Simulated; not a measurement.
# Zn2O3: a trial structure relaxed

Aim: relax a trial structure of Zn2O3 and see where it ends.

Program: an electronic-structure code. Level of theory: DFT PBE, scalar-relativistic, plane waves, PAW. These are calculated values, not measurements.

### 1 The system as given

It takes space group R-3m (No. 166, trigonal). Conventional cell: a = 4.148 Å, b = 4.148 Å, c = 12.877 Å, α = 90.00°, β = 90.00°, γ = 120.00°. Zn (site symmetry 3m) has 11 O at 2.49 to 3.00 Å and 3 Zn at 2.59 Å as nearest neighbours. Around O (site symmetry -3m) lie 6 O at 2.54 Å and 8 Zn at 2.64 to 2.91 Å. Around O (site symmetry 3m) lie 4 Zn at 2.49 to 2.53 Å and 3 O at 2.54 Å.

Structure file:

```cif
data_structure
_symmetry_space_group_name_H-M 'R-3m:H'
_symmetry_Int_Tables_number 166
_cell_length_a 4.1478
_cell_length_b 4.1478
_cell_length_c 12.8766
_cell_angle_alpha 90.000
_cell_angle_beta 90.000
_cell_angle_gamma 120.000
_cell_volume 191.85
loop_
_atom_site_label
_atom_site_type_symbol
_atom_site_symmetry_multiplicity
_atom_site_Wyckoff_symbol
_atom_site_fract_x
_atom_site_fract_y
_atom_site_fract_z
_atom_site_occupancy
Zn1 Zn 6 c 0.66667 0.33333 0.12793 1
O1 O 3 a 0.00000 0.00000 0.00000 1
O2 O 6 c 0.33333 0.66667 0.06567 1
```

Recipe of the guess: species swapped into a database cell of Li3In2 (R-3m, No. 166), with O on the Li sites and Zn on the In sites. Lengths come from tabulated atomic sizes and are only a guess.

### 2 The guess as it stands, on a coarse mesh

Input file input.yaml:

```yaml
crystal:
  lattice:
    - [2.07389166, 1.19736191, 4.29221607]
    - [-2.07389166, 1.19736191, 4.29221607]
    - [0.0, -2.39472381, 4.29221607]
  atoms:
    - { symbol: Zn, position: [0.79460001, 0.79460001, 0.79460001] }
    - { symbol: Zn, position: [0.20539999, 0.20539999, 0.20539999] }
    - { symbol: O, position: [0.0, 0.0, 0.0] }
    - { symbol: O, position: [0.39899999, 0.39899999, 0.39899999] }
    - { symbol: O, position: [0.60100001, 0.60100001, 0.60100001] }
basis:
  ecutwfc: 420
kpoints:
  mp_grid: { grid: [6, 6, 6] }
hamiltonian:
  xc: pbe
scf:
  occupations: { method: gaussian, width: 0.1 }
  lower_state_search: "off"
output:
  forces: true
  stress: true
  eigenvalues: true
```

Command:

```console
$ dft run input.yaml --threads 1 --pin off --max-ram 2560MiB --backend cpu --events-out ev --progress --plain --runs-dir out
```

Standard output, shortened:

```text
[...]
SCF converged after 7 iterations
Free energy (F): -8329.689357 eV
[...]
E sigma→0 (E₀):  -8329.661971 eV
Entropy (-TS):   -0.054773 eV (-10.955 meV/atom)
Fermi energy:    5.367726 eV
[...]
--- Forces (eV/Å), atoms counted from 1 ---
  atom   1  Zn    -0.00000000    -0.00000000    -2.13506861
  atom   2  Zn     0.00000000     0.00000000     2.13506861
  atom   3  O     -0.00000000    -0.00000000     0.00000000
  atom   4  O      0.00000000     0.00000000     0.42669964
  atom   5  O     -0.00000000    -0.00000000    -0.42669964
[...]
--- Stress (GPa, compression-positive) ---
      -13.536445      -0.000000      -0.000000
       -0.000000     -13.536445      -0.000000
       -0.000000      -0.000000     -25.254979
  P = ⅓ Tr σ = -17.4426 GPa (-174.426 kbar)
--- Band table (eV; the first three rows and the last of 32) ---
  k-point 0: bands = ["-11.9916", "-10.2821", "-10.0220", "-1.3580", "-1.3580", "-1.2509", "-1.2509", "-1.0415", "-0.9112", "-0.6304", "-0.6304", "-0.6221", "-0.6221", "1.7811", "3.1844", "3.1844", "3.2574", "3.6945", "3.8688", "3.8688", "4.8685", "5.2420", "5.2420", "10.8365", "10.8365", [...]
[...]
```

It took 3.1 s on 1 thread of Arm Neoverse V1, shared host; peak memory 0.35 GiB.

Read-out: pressure -17.4 GPa, largest force 2.14 eV/Å, gap on this mesh none (metal). A guess like this is first relaxed loosely on the coarse mesh.

### 3 Spin check on a coarse mesh

Changes to input.yaml since step 2:

```diff
@@ -8,5 +8,5 @@
     - { symbol: Zn, position: [0.20539999, 0.20539999, 0.20539999] }
-    - { symbol: O, position: [0.0, 0.0, 0.0] }
-    - { symbol: O, position: [0.39899999, 0.39899999, 0.39899999] }
-    - { symbol: O, position: [0.60100001, 0.60100001, 0.60100001] }
+    - { symbol: O, position: [0.0, 0.0, 0.0], spin: 1.0 }
+    - { symbol: O, position: [0.39899999, 0.39899999, 0.39899999], spin: 1.0 }
+    - { symbol: O, position: [0.60100001, 0.60100001, 0.60100001], spin: 1.0 }
 basis:
@@ -24 +24,4 @@
   eigenvalues: true
+  populations: true
+magnetization:
+  spin_polarized: true
```

Command:

```console
$ dft run input.yaml --threads 1 --pin off --max-ram 2560MiB --backend cpu --events-out ev --progress --plain --runs-dir out
```

Standard output, shortened:

```text
[...]
SCF converged after 18 iterations
an eigenvalue changed by more than its tolerance at an iteration that met the thresholds in force, so the SCF went on 1 time: the last check found none over its tolerance
Magnetization: 2.2968 μB (22.1484 up, 19.8516 down)
Absolute magnetization: 2.5917 μB (∫|ρ↑−ρ↓|, with the PAW one-centre terms)
[...]
        0.000000     -12.646383      -0.000000
       -0.000000      -0.000000     -22.652856
  P = ⅓ Tr σ = -15.9819 GPa (-159.819 kbar)
--- Band table (eV; the first three rows and the last of 64) ---
[... band rows left out ...]
[...]
--- Löwdin populations: 5 sites ---
  site symbol       q [e]    m [muB]
     0     Zn     10.8553    -0.0473
     1     Zn     10.8553    -0.0473
     2      O      6.4388     1.2909
     3      O      6.7356     0.5812
     4      O      6.7356     0.5812
  spilling = 0.009033 (of n_electrons = 42.000000)
```

It took 14 s on 1 thread of Arm Neoverse V1, shared host; peak memory 0.4 GiB.

By site:

```tsv
atom	moment in the atom's sphere (μB)	Löwdin electrons
Zn1	-0.02	10.86
Zn2	-0.02	10.86
O3	1.26	6.44
O4	0.57	6.74
O5	0.57	6.74
```

The Löwdin counts miss 0.38 of the 42 electrons, which the atomic orbitals do not span, so they are no charges.

The same cell is solved with trial moments on O. The largest site moment that stays is 1.26 μB and the cell's total 2.30 μB. The workflow keeps spin only above 0.25 μB on a site, so spin is kept from here on.

[end of part 1 of 3]
